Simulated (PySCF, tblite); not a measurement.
# C₁₀H₁₀Fe: changes of charge

Aim: compute the changes of charge of C₁₀H₁₀Fe.

Computed with tblite 0.8.0 and PySCF 2.14.0 and routines of our own; the level stands in each step. Atoms count from 0.

### 1 The starting structure

21 atoms, charge 0, multiplicity 1; geometry from: start built from the parent or by distance geometry.

### 2 Optimising the geometry with GFN2-xTB

What the job is given:

```
{"job": {"kind": "relax", "xc": "GFN2-xTB", "basis": "xTB"}, "charge": 0, "multiplicity": 1}
Fe     0.016600    -0.004400    -0.004900
C      1.200700     0.008400     1.615100
C      0.393500     1.147600     1.639000
C     -0.983400     0.732600     1.613700
C     -0.987700    -0.711600     1.646600
C      0.359400    -1.153400     1.628600
C      1.213200     0.006900    -1.648400
C      0.386400     1.163600    -1.631700
C     -0.971900     0.707600    -1.637300
C     -0.990600    -0.713900    -1.630500
C      0.367500    -1.156000    -1.643200
H      2.291700    -0.009700     1.619400
H      0.704000     2.192100     1.631800
H     -1.852700     1.358100     1.603000
H     -1.874300    -1.328600     1.614200
H      0.698000    -2.186000     1.639200
H      2.302800     0.007000    -1.614800
H      0.708200     2.178600    -1.620200
H     -1.863700     1.360400    -1.606600
H     -1.852900    -1.348000    -1.605700
H      0.703100    -2.175000    -1.611000
```

Command:

```sh
$ OMP_NUM_THREADS=1 python redox_run.py task.json out
```

This one command runs all jobs of the session in turn.

Log:

```text
step      E/eV     max force
  0    -804.74580    1.408
  1    -804.82236    0.624
  2    -804.84478    0.325
  3    -804.86658    0.255
  4    -804.87387    0.196
  5    -804.88452    0.214
  6    -804.89957    0.305
  7    -804.92481    0.368
  8    -804.95120    0.360
  9    -804.97057    0.277
 10    -804.98453    0.246
 11    -805.00006    0.285
 12    -805.01565    0.282
 13    -805.02702    0.216
 14    -805.03289    0.208
 15    -805.03582    0.131
 16    -805.03769    0.091
 17    -805.03854    0.052
 18    -805.03891    0.052
 19    -805.03923    0.046
 20    -805.03961    0.056
 21    -805.03989    0.047
 22    -805.04003    0.024
 23    -805.04008    0.018
 24    -805.04013    0.018
 25    -805.04017    0.016
 26    -805.04020    0.012
 27    -805.04022    0.012
 28    -805.04023    0.009
```

Step by step:

| step | energy from step 0 (eV) | largest force (eV/Å) |
| --- | --- | --- |
| 0 | 0.0000 | 1.4083 |
| 1 | -0.0766 | 0.6235 |
| 2 | -0.0990 | 0.3253 |
| 3 | -0.1208 | 0.2550 |
| 4 | -0.1281 | 0.1958 |
| 5 | -0.1387 | 0.2143 |
| 6 | -0.1538 | 0.3050 |
| 7 | -0.1790 | 0.3676 |
| 8 | -0.2054 | 0.3600 |
| 9 | -0.2248 | 0.2767 |
| 10 | -0.2387 | 0.2461 |
| 11 | -0.2543 | 0.2853 |
| 12 | -0.2699 | 0.2817 |
| 13 | -0.2812 | 0.2162 |
| 14 | -0.2871 | 0.2079 |
| 15 | -0.2900 | 0.1309 |
| 16 | -0.2919 | 0.0909 |
| 17 | -0.2927 | 0.0521 |
| 18 | -0.2931 | 0.0523 |
| 19 | -0.2934 | 0.0457 |
| 20 | -0.2938 | 0.0556 |
| 21 | -0.2941 | 0.0468 |
| 22 | -0.2942 | 0.0237 |
| 23 | -0.2943 | 0.0180 |
| 24 | -0.2943 | 0.0179 |
| 25 | -0.2944 | 0.0162 |
| 26 | -0.2944 | 0.0122 |
| 27 | -0.2944 | 0.0122 |
| 28 | -0.2944 | 0.0093 |

Close pairs (by a distance rule), those that changed most:

| bond | before (Å) | after (Å) | change (Å) |
| --- | --- | --- | --- |
| Fe0–C1 | 2.007 | 2.160 | +0.153 |
| Fe0–C5 | 2.026 | 2.159 | +0.132 |
| Fe0–C10 | 2.033 | 2.159 | +0.126 |
| Fe0–C6 | 2.033 | 2.158 | +0.125 |
| Fe0–C8 | 2.037 | 2.159 | +0.122 |
| Fe0–C7 | 2.037 | 2.158 | +0.121 |
| Fe0–C9 | 2.040 | 2.159 | +0.119 |
| Fe0–C3 | 2.040 | 2.158 | +0.117 |

The end geometry stands in the next job.

### 3 Infrared spectrum with GFN2-xTB

What the job is given:

```
{"job": {"kind": "ir", "xc": "GFN2-xTB", "basis": "xTB"}, "charge": 0, "multiplicity": 1}
Fe     0.000091     0.003143    -0.000669
C      1.199797    -0.000315     1.795699
C      0.374794     1.147509     1.791872
C     -0.971723     0.717255     1.788665
C     -0.978941    -0.696316     1.790282
C      0.363240    -1.139785     1.794300
C      1.202044     0.000839    -1.793400
C      0.371606     1.144869    -1.793435
C     -0.973077     0.708956    -1.793530
C     -0.973949    -0.704500    -1.793028
C      0.370302    -1.142092    -1.792801
H      2.274565    -0.006060     1.861818
H      0.711901     2.168586     1.851320
H     -1.838019     1.353580     1.847381
H     -1.852091    -1.323496     1.848920
H      0.690758    -2.163600     1.856278
H      2.277153     0.000281    -1.852502
H      0.704432     2.167024    -1.853144
H     -1.842349     1.341363    -1.853561
H     -1.843943    -1.336277    -1.852358
H      0.701303    -2.164882    -1.851823
```

Log:

```text
mode    cm-1     km/mol
  1      12.8      0.00
  2      91.7      0.00
  3      91.9      0.00
  4     135.4      0.00
  5     221.7      0.00
  6     221.8      0.00
  7     310.8      7.37
  8     370.7      9.96
  9     370.9      9.89
 10     520.0      0.00
 11     520.0      0.00
 12     527.7      0.00
 13     527.7      0.00
 14     760.4      6.26
 15     767.3      0.00
 16     771.3      0.00
 17     771.3      0.00
 18     774.5      0.00
 19     774.9      0.00
 20     781.9      0.00
 21     781.9      0.00
 22     789.7     11.71
 23     790.1     11.68
 24     817.6      0.01
 25     817.7      0.01
 26     827.9      0.00
 27     828.1      0.00
 28    1031.4      0.03
 29    1031.6      0.01
 30    1032.8     11.08
 31    1033.0     11.09
 32    1060.2      0.00
 33    1060.4      0.00
 34    1066.4      0.00
 35    1066.5      0.01
 36    1165.2      0.00
 37    1171.6     17.26
 38    1209.6      0.00
 39    1209.8      0.01
 40    1343.6      0.00
 41    1343.6      0.00
 42    1370.9      0.00
 43    1371.0      0.00
 44    1408.7     16.10
 45    1408.9     15.88
 46    1410.2      0.11
 47    1410.4      0.04
 48    3101.1      0.12
 49    3101.7      0.35
 50    3105.6      0.16
 51    3106.1      0.24
 52    3117.9    109.16
 53    3118.5     54.58
 54    3119.2    132.96
 55    3119.5     10.29
 56    3124.2      0.93
 57    3125.5     19.55
ZPE 420.624  H(298)-E 450.432  G(298)-E 332.645 kJ/mol  S 395.06 J/(mol K)
```

Which atoms move in the most intense modes:

| cm⁻¹ | km/mol | atoms |
| --- | --- | --- |
| 790 | 11.7 | H13 16 %, H18 16 %, H15 13 %, H20 12 % |
| 1172 | 17.3 |  |
| 1409 | 16.1 | C8 11 %, C10 10 % |
| 1409 | 15.9 |  |
| 3118 | 109.2 | H12 33 %, H14 28 %, H11 18 % |
| 3118 | 54.6 | H19 31 %, H16 28 %, H18 14 %, H17 13 % |
| 3119 | 133.0 | H13 21 %, H15 19 %, H11 18 %, H20 15 % |
| 3126 | 19.6 | H13 13 %, H14 12 %, H17 11 % |

### 4 Single point (C10H10Fe): TPSS-D3(BJ)/ma-def2-SVP

Geometry: PBE0-D3(BJ)/def2-SVP.

What the job is given:

```
{"job": {"kind": "sp", "xc": "TPSS", "basis": "ma-def2-SVP", "d3": "d3bj", "grid": 3}, "charge": 0, "multiplicity": 1}
Fe     0.000321     0.001711     0.000374
C      1.211434    -0.000304     1.638148
C      0.376095     1.155187     1.635854
C     -0.980919     0.717968     1.634323
C     -0.984428    -0.707779     1.635260
C      0.370408    -1.151654     1.637345
C      1.212814     0.001082    -1.637397
C      0.374985     1.154611    -1.636754
C     -0.980939     0.714428    -1.636074
C     -0.981281    -0.711200    -1.635850
C      0.374426    -1.152037    -1.636375
H      2.300191    -0.003008     1.619510
H      0.715138     2.189793     1.615236
H     -1.860150     1.359983     1.611914
H     -1.866789    -1.345515     1.613711
H      0.704361    -2.187940     1.618152
H      2.301558     0.000811    -1.617774
H      0.711723     2.189982    -1.616711
H     -1.861608     1.354517    -1.614996
H     -1.862252    -1.350867    -1.614579
H      0.710647    -2.187569    -1.616088
```

Log:

```text
coarse grid: 83976 points
cycle   1  E = -1636.9589731950  dE =  1.410e+01  |g| = 5.843e+00  |ddm| = 3.742e+01
cycle   2  E = -1586.8301386041  dE =  5.013e+01  |g| = 1.375e+01  |ddm| = 4.468e+02
cycle   3  E = -1636.2759867854  dE = -4.945e+01  |g| = 7.188e+00  |ddm| = 3.762e+02
cycle   4  E = -1645.2555841542  dE = -8.980e+00  |g| = 5.296e+00  |ddm| = 7.085e+01
cycle   5  E = -1644.7532443017  dE =  5.023e-01  |g| = 5.519e+00  |ddm| = 8.974e+00
cycle   6  E = -1645.6948451138  dE = -9.416e-01  |g| = 5.222e+00  |ddm| = 5.267e+00
cycle   7  E = -1645.8436611463  dE = -1.488e-01  |g| = 5.167e+00  |ddm| = 1.227e+00
cycle   8  E = -1645.9836533355  dE = -1.400e-01  |g| = 5.102e+00  |ddm| = 9.924e-01
cycle   9  E = -1644.8355547719  dE =  1.148e+00  |g| = 5.506e+00  |ddm| = 3.575e+00
cycle  10  E = -1621.7084552837  dE =  2.313e+01  |g| = 9.803e+00  |ddm| = 3.636e+03
cycle  11  E = -1650.3635739565  dE = -2.866e+01  |g| = 9.214e-01  |ddm| = 3.639e+03
cycle  12  E = -1650.1643307957  dE =  1.992e-01  |g| = 1.351e+00  |ddm| = 7.955e+00
cycle  13  E = -1650.5740662710  dE = -4.097e-01  |g| = 3.945e-01  |ddm| = 5.479e+00
cycle  14  E = -1650.6011286137  dE = -2.706e-02  |g| = 9.313e-02  |ddm| = 1.623e+00
cycle  15  E = -1650.6028613731  dE = -1.733e-03  |g| = 4.335e-02  |ddm| = 4.315e-01
cycle  16  E = -1650.6033069533  dE = -4.456e-04  |g| = 1.385e-02  |ddm| = 1.836e-01
cycle  17  E = -1650.6033421584  dE = -3.521e-05  |g| = 2.844e-03  |ddm| = 5.856e-02
cycle  18  E = -1650.6033434475  dE = -1.289e-06  |g| = 1.117e-03  |ddm| = 1.399e-02
final grid: 260168 points
cycle  19  E = -1650.6035676577  dE =  2.052e-06  |g| = 4.012e-03  |ddm| = 5.491e-02
cycle  20  E = -1650.6034171666  dE =  1.505e-04  |g| = 3.278e-02  |ddm| = 9.824e-02
cycle  21  E = -1650.6035669195  dE = -1.498e-04  |g| = 4.114e-03  |ddm| = 9.067e-02
cycle  22  E = -1650.6035704378  dE = -3.518e-06  |g| = 3.239e-04  |ddm| = 1.252e-02
cycle  23  E = -1650.6035704652  dE = -2.743e-08  |g| = 7.148e-05  |ddm| = 1.429e-03
cycle  24  E = -1650.6035704664  dE = -1.152e-09  |g| = 1.665e-05  |ddm| = 3.600e-04
converged SCF energy = -1650.6035704664
```

Wall time 2.9 min (1 thread of Arm Neoverse V2, shared host); peak memory 0.7 GiB.

### 5 Geometry optimisation with GFN2-xTB

This step treats C₁₀H₁₀Fe+ (doublet).

What the job is given:

```
{"job": {"kind": "relax", "xc": "GFN2-xTB", "basis": "xTB"}, "charge": 1, "multiplicity": 2}
Fe     0.014200    -0.002200    -0.005700
C      1.192000     0.008200     1.739000
C      0.395200     1.145700     1.720700
C     -0.983000     0.739100     1.635200
C     -0.990300    -0.708800     1.670100
C      0.355800    -1.147800     1.713800
C      1.205100     0.007900    -1.772200
C      0.386100     1.161300    -1.714900
C     -0.972800     0.711000    -1.659800
C     -0.991700    -0.714400    -1.653300
C      0.366700    -1.151100    -1.727000
H      2.284400    -0.012400     1.774600
H      0.713900     2.188700     1.726000
H     -1.849100     1.369500     1.612300
H     -1.876400    -1.327100     1.626300
H      0.697900    -2.180600     1.738500
H      2.296000     0.007700    -1.769900
H      0.713900     2.175500    -1.716700
H     -1.862700     1.367000    -1.617600
H     -1.852200    -1.351500    -1.616700
H      0.708000    -2.169600    -1.707500
```

Log:

```text
step      E/eV     max force
  0    -793.38025    1.558
  1    -793.45609    0.625
  2    -793.47748    0.281
  3    -793.49728    0.256
  4    -793.50433    0.200
  5    -793.51306    0.198
  6    -793.52625    0.268
  7    -793.55172    0.406
  8    -793.58188    0.440
  9    -793.60461    0.420
 10    -793.61976    0.376
 11    -793.63190    0.301
 12    -793.64237    0.271
 13    -793.65085    0.180
 14    -793.65522    0.104
 15    -793.65736    0.091
 16    -793.65914    0.103
 17    -793.66045    0.068
 18    -793.66109    0.055
 19    -793.66141    0.047
 20    -793.66167    0.041
 21    -793.66188    0.036
 22    -793.66199    0.021
 23    -793.66204    0.015
 24    -793.66207    0.018
 25    -793.66212    0.021
 26    -793.66216    0.019
 27    -793.66219    0.013
 28    -793.66222    0.012
 29    -793.66224    0.013
 30    -793.66227    0.011
 31    -793.66228    0.007
```

Relaxation path:

| step | energy from step 0 (eV) | largest force (eV/Å) |
| --- | --- | --- |
| 0 | 0.0000 | 1.5585 |
| 1 | -0.0758 | 0.6250 |
| 2 | -0.0972 | 0.2807 |
| 3 | -0.1170 | 0.2563 |
| 4 | -0.1241 | 0.2001 |
| 5 | -0.1328 | 0.1980 |
| 6 | -0.1460 | 0.2685 |
| 7 | -0.1715 | 0.4060 |
| 8 | -0.2016 | 0.4402 |
| 9 | -0.2244 | 0.4195 |
| 10 | -0.2395 | 0.3755 |
| 11 | -0.2516 | 0.3006 |
| 12 | -0.2621 | 0.2706 |
| 13 | -0.2706 | 0.1803 |
| 14 | -0.2750 | 0.1038 |
| 15 | -0.2771 | 0.0910 |
| 16 | -0.2789 | 0.1026 |
| 17 | -0.2802 | 0.0683 |
| 18 | -0.2808 | 0.0553 |
| 19 | -0.2812 | 0.0472 |
| 20 | -0.2814 | 0.0408 |
| 21 | -0.2816 | 0.0365 |
| 22 | -0.2817 | 0.0208 |
| 23 | -0.2818 | 0.0152 |
| 24 | -0.2818 | 0.0178 |
| 25 | -0.2819 | 0.0206 |
| 26 | -0.2819 | 0.0185 |
| 27 | -0.2819 | 0.0134 |
| 28 | -0.2820 | 0.0124 |
| 29 | -0.2820 | 0.0133 |
| 30 | -0.2820 | 0.0108 |
| 31 | -0.2820 | 0.0073 |

Close pairs (by a distance rule), those that changed most:

| bond | before (Å) | after (Å) | change (Å) |
| --- | --- | --- | --- |
| Fe0–C8 | 2.054 | 2.183 | +0.129 |
| Fe0–C9 | 2.058 | 2.184 | +0.126 |
| Fe0–C3 | 2.058 | 2.183 | +0.125 |
| Fe0–C5 | 2.094 | 2.202 | +0.107 |
| Fe0–C1 | 2.105 | 2.212 | +0.107 |
| Fe0–C4 | 2.078 | 2.184 | +0.106 |
| Fe0–C10 | 2.099 | 2.202 | +0.102 |
| Fe0–C7 | 2.101 | 2.200 | +0.099 |

The next job starts from the end point, and lists it.

### 6 Vibrational analysis with GFN2-xTB

What the job is given:

```
{"job": {"kind": "ir", "xc": "GFN2-xTB", "basis": "xTB"}, "charge": 1, "multiplicity": 2}
Fe     0.020968     0.004708    -0.000737
C      1.199009    -0.000423     1.871523
C      0.376454     1.150351     1.844757
C     -0.972507     0.723436     1.805427
C     -0.982756    -0.692334     1.808956
C      0.359651    -1.139050     1.849642
C      1.202076     0.001695    -1.870111
C      0.372108     1.147176    -1.847211
C     -0.973965     0.711415    -1.810567
C     -0.975141    -0.704244    -1.810513
C      0.370146    -1.142275    -1.847395
H      2.270244    -0.008286     1.978530
H      0.713297     2.169060     1.931911
H     -1.838443     1.360747     1.859493
H     -1.857425    -1.317094     1.866353
H      0.682047    -2.162128     1.940500
H      2.273584     0.000954    -1.973065
H      0.702266     2.168081    -1.933315
H     -1.843782     1.342764    -1.868125
H     -1.845701    -1.334633    -1.868112
H      0.698696    -2.163808    -1.932852
```

Log:

```text
mode    cm-1     km/mol
  1       3.8      0.01
  2      65.6      1.22
  3      66.3      1.20
  4     153.1      0.00
  5     214.5      0.08
  6     214.7      0.02
  7     299.9     11.53
  8     300.5     11.43
  9     334.9     13.27
 10     482.4      0.00
 11     483.7      0.00
 12     502.8      0.01
 13     505.5      0.01
 14     766.1      0.00
 15     766.1      0.02
 16     775.3     40.80
 17     780.5      0.38
 18     782.2      0.01
 19     782.4      0.00
 20     807.6      0.03
 21     807.7      0.08
 22     815.7      9.84
 23     815.9      9.65
 24     837.6      0.00
 25     837.9      0.01
 26     839.0      0.02
 27     839.2      0.02
 28    1024.0     18.17
 29    1024.1     17.88
 30    1024.3      1.09
 31    1024.3      1.15
 32    1048.7      0.01
 33    1049.4      0.01
 34    1057.3      0.01
 35    1057.5      0.02
 36    1158.3      0.00
 37    1165.9      0.20
 38    1191.7      0.03
 39    1192.0      0.01
 40    1303.6      0.00
 41    1304.8      0.00
 42    1348.7      0.00
 43    1350.4      0.00
 44    1389.4      0.52
 45    1389.4      0.52
 46    1392.4      0.00
 47    1392.4      0.00
 48    3116.6      0.03
 49    3116.9      0.02
 50    3118.4      0.04
 51    3118.9      0.05
 52    3130.9      0.03
 53    3131.4      0.02
 54    3133.2      0.00
 55    3133.4      0.01
 56    3134.4      0.11
 57    3137.1      2.36
ZPE 418.937  H(298)-E 449.526  G(298)-E 323.075 kJ/mol  S 424.12 J/(mol K)
```

The strongest bands and the atoms that carry them (share of the mass-weighted mode):

| cm⁻¹ | km/mol | atoms |
| --- | --- | --- |
| 300 | 11.5 | Fe0 55 % |
| 300 | 11.4 | Fe0 55 % |
| 335 | 13.3 | Fe0 69 % |
| 775 | 40.8 | H16 11 %, H20 10 %, H17 10 % |
| 816 | 9.8 | H12 17 %, H17 15 %, H14 12 %, H19 12 % |
| 816 | 9.7 | H13 17 %, H18 15 %, H11 15 %, H16 13 % |
| 1024 | 18.2 | H20 20 %, H18 20 % |
| 1024 | 17.9 | H19 23 %, H16 16 %, H17 13 % |

### 7 Single point (C₁₀H₁₀Fe): TPSS-D3(BJ)/ma-def2-SVP

Geometry: PBE0-D3(BJ)/def2-SVP, that of another charge or spin state.

What the job is given:

```
{"job": {"kind": "sp", "xc": "TPSS", "basis": "ma-def2-SVP", "d3": "d3bj", "grid": 3}, "charge": 0, "multiplicity": 1}
Fe    -0.002085     0.003936    -0.000460
C      1.202683    -0.000421     1.761993
C      0.377742     1.153263     1.717496
C     -0.980490     0.724463     1.655781
C     -0.987033    -0.704961     1.658772
C      0.366789    -1.146090     1.722546
C      1.204666     0.002106    -1.761241
C      0.374618     1.152274    -1.719956
C     -0.981820     0.717790    -1.658545
C     -0.982312    -0.711674    -1.658558
C      0.373589    -1.147170    -1.720175
H      2.292828    -0.005696     1.774695
H      0.725042     2.186384     1.709415
H     -1.856501     1.371453     1.621180
H     -1.868898    -1.344053     1.625808
H      0.704226    -2.182512     1.717501
H      2.294825     0.001558    -1.772900
H      0.717398     2.186924    -1.713183
H     -1.860585     1.361140    -1.625961
H     -1.861540    -1.354379    -1.625515
H      0.715525    -2.182106    -1.712662
```

Log:

```text
coarse grid: 83976 points
cycle   1  E = -1636.6947083817  dE =  1.427e+01  |g| = 5.742e+00  |ddm| = 3.516e+01
cycle   2  E = -1584.0452429974  dE =  5.265e+01  |g| = 1.349e+01  |ddm| = 4.246e+02
cycle   3  E = -1636.1862576409  dE = -5.214e+01  |g| = 7.082e+00  |ddm| = 3.535e+02
cycle   4  E = -1645.2974890789  dE = -9.111e+00  |g| = 5.217e+00  |ddm| = 7.362e+01
cycle   5  E = -1645.0396674926  dE =  2.578e-01  |g| = 5.375e+00  |ddm| = 6.661e+00
cycle   6  E = -1645.5612277516  dE = -5.216e-01  |g| = 5.207e+00  |ddm| = 2.589e+00
cycle   7  E = -1645.5793809492  dE = -1.815e-02  |g| = 5.200e+00  |ddm| = 9.762e-02
cycle   8  E = -1645.6240837229  dE = -4.470e-02  |g| = 5.172e+00  |ddm| = 8.769e-01
cycle   9  E = -1645.2443977923  dE =  3.797e-01  |g| = 5.300e+00  |ddm| = 4.053e+00
cycle  10  E = -1632.8678936006  dE =  1.238e+01  |g| = 6.232e+00  |ddm| = 1.753e+02
cycle  11  E = -1646.3273399811  dE = -1.346e+01  |g| = 4.930e+00  |ddm| = 1.765e+02
...
cycle  74  E = -1650.5630813130  dE = -8.371e-02  |g| = 4.291e-01  |ddm| = 1.827e+00
cycle  75  E = -1650.5907601925  dE = -2.768e-02  |g| = 1.605e-01  |ddm| = 1.503e+00
cycle  76  E = -1650.5971298743  dE = -6.370e-03  |g| = 2.997e-02  |ddm| = 6.148e-01
cycle  77  E = -1650.5971246721  dE =  5.202e-06  |g| = 3.109e-02  |ddm| = 1.727e-01
cycle  78  E = -1650.5973216830  dE = -1.970e-04  |g| = 5.233e-03  |ddm| = 8.860e-02
cycle  79  E = -1650.5973148429  dE =  6.840e-06  |g| = 8.832e-03  |ddm| = 3.131e-02
cycle  80  E = -1650.5973271685  dE = -1.233e-05  |g| = 5.153e-04  |ddm| = 2.296e-02
cycle  81  E = -1650.5973272137  dE = -4.516e-08  |g| = 2.952e-04  |ddm| = 3.124e-03
cycle  82  E = -1650.5973272282  dE = -1.452e-08  |g| = 2.120e-04  |ddm| = 1.318e-03
cycle  83  E = -1650.5973272357  dE = -7.500e-09  |g| = 6.583e-05  |ddm| = 7.877e-04
converged SCF energy = -1650.5973272357
```

Wall time 12 min (1 thread of Arm Neoverse V2, shared host); peak memory 0.7 GiB.

### 8 Single point (C10H10Fe+ (doublet)): TPSS-D3(BJ)/ma-def2-SVP

Geometry: PBE0-D3(BJ)/def2-SVP.

The job, as its differences from that of step 7:

```diff
@@ -1,2 +1,2 @@
-{"job": {"kind": "sp", "xc": "TPSS", "basis": "ma-def2-SVP", "d3": "d3bj", "grid": 3}, "charge": 0, "multiplicity": 1}
+{"job": {"kind": "sp", "xc": "TPSS", "basis": "ma-def2-SVP", "d3": "d3bj", "grid": 3}, "charge": 1, "multiplicity": 2}
 Fe    -0.002085     0.003936    -0.000460
```

Log:

```text
final grid: 260168 points
cycle   1  E = -1650.3578745024  dE =  3.512e-08  |g| = 3.381e-04  |ddm| = 8.342e-04
cycle   2  E = -1650.3578723201  dE =  2.182e-06  |g| = 2.674e-03  |ddm| = 5.621e-03
cycle   3  E = -1650.3578745278  dE = -2.208e-06  |g| = 1.550e-04  |ddm| = 5.046e-03
cycle   4  E = -1650.3578745400  dE = -1.218e-08  |g| = 1.720e-05  |ddm| = 4.448e-04
cycle   5  E = -1650.3578745402  dE = -2.105e-10  |g| = 4.488e-06  |ddm| = 5.748e-05
converged SCF energy = -1650.3578745402
```

Run time: 26 min. Hardware: 1 thread of Arm Neoverse V2, shared host; peak memory 0.76 GiB.

### 9 Single point (C₁₀H₁₀Fe): TPSS-D3(BJ)/ma-def2-SVP in acetonitrile

Geometry: PBE0-D3(BJ)/def2-SVP.

What the job is given:

```
{"job": {"kind": "sp", "xc": "TPSS", "basis": "ma-def2-SVP", "d3": "d3bj", "grid": 3, "solvent": "acetonitrile"}, "charge": 0, "multiplicity": 1}
Fe     0.000321     0.001711     0.000374
C      1.211434    -0.000304     1.638148
C      0.376095     1.155187     1.635854
C     -0.980919     0.717968     1.634323
C     -0.984428    -0.707779     1.635260
C      0.370408    -1.151654     1.637345
C      1.212814     0.001082    -1.637397
C      0.374985     1.154611    -1.636754
C     -0.980939     0.714428    -1.636074
C     -0.981281    -0.711200    -1.635850
C      0.374426    -1.152037    -1.636375
H      2.300191    -0.003008     1.619510
H      0.715138     2.189793     1.615236
H     -1.860150     1.359983     1.611914
H     -1.866789    -1.345515     1.613711
H      0.704361    -2.187940     1.618152
H      2.301558     0.000811    -1.617774
H      0.711723     2.189982    -1.616711
H     -1.861608     1.354517    -1.614996
H     -1.862252    -1.350867    -1.614579
H      0.710647    -2.187569    -1.616088
```

Log:

```text
final grid: 260168 points
cycle   1  E = -1650.6086892221  dE = -3.457e-04  |g| = 2.617e-02  |ddm| = 1.642e+00
cycle   2  E = -1650.6074056794  dE =  1.284e-03  |g| = 9.713e-02  |ddm| = 3.795e-01
cycle   3  E = -1650.6079496802  dE = -5.440e-04  |g| = 7.848e-02  |ddm| = 4.079e-01
cycle   4  E = -1650.6088695534  dE = -9.199e-04  |g| = 2.271e-03  |ddm| = 2.162e-01
cycle   5  E = -1650.6088705671  dE = -1.014e-06  |g| = 9.514e-04  |ddm| = 1.134e-02
cycle   6  E = -1650.6088707252  dE = -1.581e-07  |g| = 2.313e-04  |ddm| = 5.765e-03
cycle   7  E = -1650.6088707322  dE = -7.006e-09  |g| = 8.119e-05  |ddm| = 8.511e-04
converged SCF energy = -1650.6088707322
```

Wall time 72 s (1 thread of Arm Neoverse V2, shared host); peak memory 1.4 GiB.

(Part 1 of 2 ends here.)
